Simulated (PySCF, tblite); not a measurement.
**C8H11BrO: geometry, infrared bands and NMR shifts**

Aim: predict the infrared bands and NMR shifts of C8H11BrO (`C=C[C@@]1(CC)C[C@@H]1C(=O)Br`).

The runs use tblite 0.8.0 and PySCF 2.14.0, with density-fitted response routines of our own; the level of theory stands in each step. All values are computed, except where a source is named. Atoms count from 0, in the outputs and in this text.

## Step 1: The molecule as given

21 atoms, charge 0, multiplicity 1; geometry from: force field or distance geometry start.

Bonds of the start (Å): C0–C1 1.32, C1–C2 1.54, C2–C3 1.49, C3–C4 1.52, C2–C5 1.48, C5–C6 1.52, C6–C7 1.48, C7–O8 1.20, C7–Br9 1.93, C6–C2 1.48, C0–H10 1.08, C0–H11 1.11, C1–H12 1.10, C3–H13 1.13, C3–H14 1.09, C4–H15 1.09, C4–H16 1.13, C4–H17 1.11, C5–H18 1.12, C5–H19 1.11, C6–H20 1.14.

## Step 2: Relaxing the molecule with GFN2-xTB

Job settings and geometry (Å):

```
{"job": {"kind": "relax", "xc": "GFN2-xTB", "basis": "xTB"}, "charge": 0, "multiplicity": 1}
C     -2.098500    -1.109800    -0.578800
C     -1.540400    -0.651200     0.525500
C     -0.059900    -0.214800     0.525900
C      0.171000     1.239900     0.736300
C     -0.520200     2.063800    -0.343100
C      0.776500    -1.312300     1.061900
C      0.851500    -0.928300    -0.403100
C      2.163400    -0.356000    -0.763700
O      2.882900     0.328800    -0.094300
Br     2.794500    -0.770100    -2.540300
H     -1.602500    -1.190000    -1.529400
H     -3.162100    -1.406800    -0.478800
H     -2.068000    -0.579600     1.493600
H     -0.240800     1.546100     1.741600
H      1.216200     1.561100     0.712300
H     -1.367000     1.543300    -0.795000
H      0.243700     2.264800    -1.144300
H     -0.769900     3.052200     0.086700
H      0.312100    -2.323600     1.222700
H      1.650100    -1.126700     1.728500
H      0.358300    -1.614000    -1.164800
```

The run is started by

```sh
$ OMP_NUM_THREADS=1 python probes_run.py task.json out
```

The driver reads the jobs from task.json and runs them one after another.

**Question.** This job is followed by: GFN2-xTB harmonic vibrations, gas phase; GIAO PBE0/pcSseg-1 NMR shielding, non-relativistic, gas phase. Predict these results of the whole session: strongest single infrared mode (GFN2-xTB); zero-point energy (GFN2-xTB); 13C shifts against TMS (PBE0/pcSseg-1); 1H shifts against TMS (PBE0/pcSseg-1, means over atoms taken as alike); 17O shifts against H2O (PBE0/pcSseg-1); 79Br shifts against HBr (PBE0/pcSseg-1).

**Answer**, as computed:

| quantity | value |
| --- | --- |
| strongest single infrared mode (GFN2-xTB) | 1840 cm⁻¹, 419 km/mol |
| zero-point energy (GFN2-xTB) | 105.2 kcal/mol |
| 13C shifts against TMS (PBE0/pcSseg-1) | 190.5, 147.9, 125.9, 49.2, 39.9, 30.1, 27.7, 14.5 ppm |
| 1H shifts against TMS (PBE0/pcSseg-1, means over atoms taken as alike) | 6.29, 5.70, 5.62, 2.84, 1.81, 1.72, 1.49, 1.13, 1.01 ppm |
| 17O shifts against H2O (PBE0/pcSseg-1) | 582.3 ppm |
| 79Br shifts against HBr (PBE0/pcSseg-1) | 1142 ppm |

In words: Relaxing lowered the energy by 0.676 eV in 93 steps; the close pair that moved most is C7–Br9, from 1.930 to 1.996 Å. No mode is imaginary among the 57: a minimum at this level. The strongest single mode, at 1840 cm⁻¹, moves mainly C7 and O8. GFN2-xTB is a fitted tight-binding method: band positions and strengths are rough. Its intensities can rank the bands wrongly. C7 stands next to heavy halogen, whose spin-orbit shielding this run leaves out, so the computed shift lies too far downfield, most of all for carbon beside Br or I. H12 (hydrogen on an alkene CH) lies farthest downfield among hydrogen, at 6.29 ppm; olefinic region. At PBE0/pcSseg-1: The widest tensor belongs to Br9: span 2213 ppm, with a paramagnetic part of -1644 ppm. Spin-orbit coupling is left out, which matters for shieldings and couplings at and beside the heavy atoms.

Run time: one of the runs behind this, the PBE0/pcSseg-1 NMR shielding run (21 atoms in its input), took 3.1 min (wall time) on one thread (processor not recorded).
